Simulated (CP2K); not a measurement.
# BSi2AsH8 (SMILES [SiH3]B([SiH3])[AsH2]) at PM6

What is the energy change on altering one bond length of BSi2AsH8 at PM6? 

The calculation is run with CP2K 2026.2.

2 further runs of the same task are left out: 1 that didn't finish, 1 set aside as unsound or not needed.

## 1. The molecule

BSi2AsH8 has 12 atoms, charge 0, and is taken as a singlet. SMILES: `[SiH3]B([SiH3])[AsH2]`. The shape comes from a force field and isn't a relaxed structure.

Bond lengths: Si1–B2 1.878 Å, B2–Si3 1.914 Å, B2–As4 2.025 Å, Si1–H5 1.504 Å, Si1–H6 1.522 Å, Si1–H7 1.489 Å, Si3–H8 1.438 Å, Si3–H9 1.500 Å, Si3–H10 1.497 Å, As4–H11 1.641 Å, As4–H12 1.596 Å. Some angles: Si1–B2–Si3 119.4°, Si1–B2–As4 121.0°, Si3–B2–As4 119.5°, B2–Si1–H5 111.6°, B2–Si1–H6 110.7°, B2–Si1–H7 111.9°, B2–Si3–H8 112.2°, B2–Si3–H9 111.4°, B2–Si3–H10 110.8°, B2–As4–H11 90.3°.

## 2. The energy at PM6

molecule.xyz reads:

```xyz
12

Si    -0.650900     1.236900    -1.100500
B      0.122900    -0.213200    -0.191300
Si     1.054500     0.097100     1.451700
As     0.074800    -2.080400    -0.972300
H     -1.354300     0.792600    -2.353800
H     -1.696800     1.921100    -0.231400
H      0.359800     2.270700    -1.458100
H      0.207200     0.684000     2.454400
H      2.195900     1.051200     1.262100
H      1.626400    -1.177900     1.987600
H     -1.534500    -1.931700    -1.254400
H     -0.327900    -2.705700     0.439800
```

job.inp reads:

```
&GLOBAL
  PROJECT_NAME job
  RUN_TYPE ENERGY
  PRINT_LEVEL MEDIUM
&END GLOBAL

&FORCE_EVAL
  METHOD Quickstep
  &DFT
    &QS
      METHOD PM6
      EPS_DEFAULT 1.0E-10
      &SE
        &COULOMB
          CUTOFF [angstrom] 50
          RC_RANGE [angstrom] 0
        &END COULOMB
        &EXCHANGE
          CUTOFF [angstrom] 50
          RC_RANGE [angstrom] 0
        &END EXCHANGE
      &END SE
    &END QS
    &POISSON
      PERIODIC NONE
      POISSON_SOLVER ANALYTIC
    &END POISSON
    &SCF
      SCF_GUESS ATOMIC
      EPS_SCF 1.0E-07
      MAX_SCF 50
      &OT
        MINIMIZER CG
        PRECONDITIONER FULL_SINGLE_INVERSE
      &END OT
      &OUTER_SCF
        EPS_SCF 1.0E-07
        MAX_SCF 5
      &END OUTER_SCF
    &END SCF
    &PRINT
      &MOMENTS
        PERIODIC F
        REFERENCE COM
        MAX_MOMENT 1
      &END MOMENTS
      &MO_CUBES
        NLUMO 1
        NHOMO -1
        WRITE_CUBE F
      &END MO_CUBES
      &HIRSHFELD OFF
      &END HIRSHFELD
    &END PRINT
  &END DFT
  &SUBSYS
    &CELL
      ABC 15.9 17 16.8
      PERIODIC NONE
    &END CELL
    &TOPOLOGY
      COORD_FILE_NAME molecule.xyz
      COORD_FILE_FORMAT XYZ
      &CENTER_COORDINATES
      &END CENTER_COORDINATES
    &END TOPOLOGY
  &END SUBSYS
&END FORCE_EVAL
```

Command:

```sh
$ OMP_NUM_THREADS=1 cp2k.psmp job.inp > job.out
```

What it wrote:

```text
CP2K| version string:                                       CP2K version 2026.2
[...]
 GLOBAL| Method name                                                        CP2K
[...]
 GLOBAL| Run type                                                         ENERGY
[...]
                             - Atoms:                                         12
[...]
                             - Spherical basis functions:                     39
[...]
 Number of electrons:                                                         24
[...]
     1 OT CG       0.80E-01    0.0     0.18776240       -12.0046751623 -1.20E+01
[...]
    17 OT CG       0.39E+00    0.0     0.00000005       -15.9304196528 -1.00E-12
  *** SCF run converged in    17 steps ***
  Core-core repulsion energy [eV]:                           1074.07957676799742
  Core Hamiltonian energy [eV]:                              -618.31133386685030
  Two-electron integral energy [eV]:                        -1778.51401413693884
  Electronic energy [eV]:                                   -1507.56834093531984
  Total energy [eV]:                                         -433.48876416732224
  Atomic reference energy [eV]:                               435.79253877996058
  Heat of formation [kcal/mol]:                                53.12630885784930
[...]
 SE_DIPOLE| Moment [Debye]          0.79802973       1.36386195       0.00755495
 SE_DIPOLE| Derivative [a.u.]       0.00000000       0.00000000       0.00000000
 *** WARNING in qs_scf_post_se.F:140 :: Printing of MO cube files not ***
 *** implemented for Semi-Empirical method.                           ***
 ENERGY| Total FORCE_EVAL ( QS ) energy [hartree]            -15.930419652761529
[...]
```

Wall time 2.1 s (1 thread of AMD EPYC 7R43 (Zen 3), shared host); peak memory 0.18 GiB.

## 3. The distorted shape

molecule.xyz reads:

```xyz
12

Si    -0.546324     1.168489    -1.187398
B      0.227476    -0.281611    -0.278198
Si     1.159076     0.028689     1.364802
As     0.179376    -2.148811    -1.059198
H     -1.249724     0.724189    -2.440698
H     -1.696800     1.921100    -0.231400
H      0.464376     2.202289    -1.544998
H      0.311776     0.615589     2.367502
H      2.300476     0.982789     1.175202
H      1.730976    -1.246311     1.900702
H     -1.429924    -2.000111    -1.341298
H     -0.223324    -2.774111     0.352902
```

job.inp reads:

```
&GLOBAL
  PROJECT_NAME job
  RUN_TYPE ENERGY
  PRINT_LEVEL MEDIUM
&END

&FORCE_EVAL
  METHOD QUICKSTEP
  &DFT
    ! Quickstep
    &QS
      METHOD PM6
      EPS_DEFAULT 1.0E-10
      &SE
        &COULOMB
          CUTOFF [angstrom] 50
          RC_RANGE [angstrom] 0
        &END
        &EXCHANGE
          CUTOFF [angstrom] 50
          RC_RANGE [angstrom] 0
        &END
      &END
    &END
    ! no periodic images
    &POISSON
      PERIODIC NONE
      POISSON_SOLVER ANALYTIC
    &END
    &SCF
      SCF_GUESS ATOMIC
      EPS_SCF 1.0E-07
      MAX_SCF 50
      &OT
        MINIMIZER CG
        PRECONDITIONER FULL_SINGLE_INVERSE
      &END
      &OUTER_SCF
        EPS_SCF 1.0E-07
        MAX_SCF 5
      &END
    &END
    &PRINT
      &MOMENTS
        PERIODIC F
        REFERENCE COM
        MAX_MOMENT 1
      &END
      &MO_CUBES
        NLUMO 1
        NHOMO -1
        WRITE_CUBE F
      &END
      &HIRSHFELD OFF
      &END
    &END
  &END
  ! atoms, cell and kinds
  &SUBSYS
    &CELL
      ABC 16 17 16.8
      PERIODIC NONE
    &END
    &TOPOLOGY
      COORD_FILE_NAME molecule.xyz
      COORD_FILE_FORMAT XYZ
      &CENTER_COORDINATES
      &END
    &END
  &END
&END
```

Command:

```sh
$ OMP_NUM_THREADS=1 cp2k.psmp -i job.inp -o job.out
```

What it wrote:

```text
CP2K| version string:                                       CP2K version 2026.2
[...]
 GLOBAL| Method name                                                        CP2K
[...]
 GLOBAL| Run type                                                         ENERGY
[...]
                             - Atoms:                                         12
[...]
                             - Spherical basis functions:                     39
[...]
 Number of electrons:                                                         24
[...]
     1 OT CG       0.80E-01    0.0     0.18710582       -12.0257821814 -1.20E+01
[...]
    17 OT CG       0.38E+00    0.0     0.00000006       -15.9225778491 -1.40E-12
  *** SCF run converged in    17 steps ***
  Core-core repulsion energy [eV]:                           1070.55116960009082
  Core Hamiltonian energy [eV]:                              -617.55141365709756
  Two-electron integral energy [eV]:                        -1772.55026756015945
  Electronic energy [eV]:                                   -1503.82654743717740
  Total energy [eV]:                                         -433.27537783708635
  Atomic reference energy [eV]:                               435.79253877996058
  Heat of formation [kcal/mol]:                                58.04711492280170
[...]
 SE_DIPOLE| Moment [Debye]          0.82739467       1.35647499      -0.03407147
 SE_DIPOLE| Derivative [a.u.]       0.00000000       0.00000000       0.00000000
 *** WARNING in qs_scf_post_se.F:140 :: Printing of MO cube files not ***
 *** implemented for Semi-Empirical method.                           ***
 ENERGY| Total FORCE_EVAL ( QS ) energy [hartree]            -15.922577849075221
[...]
```

It took 2 s on 1 thread of AMD EPYC 7R43 (Zen 3), shared host; peak memory 0.18 GiB.

## 4. Results

Level: PM6.

| quantity | value |
| --- | --- |
| first shape: total energy | -15.93042 Eh |
| first shape: dipole moment | 1.58 D |
| first shape: heat of formation | 53.1 kcal/mol |
| distorted shape: total energy | -15.92258 Eh |
| distorted shape: dipole moment | 1.59 D |
| distorted shape: heat of formation | 58.0 kcal/mol |
| energy change with the Si1–H6 bond stretched from 1.522 to 1.675 Å | 0.213 eV |

With the Si1–H6 bond stretched from 1.522 to 1.675 Å the energy rises by 0.21 eV (20.6 kJ/mol). The first shape isn't relaxed at this level, so the change isn't measured from a minimum.
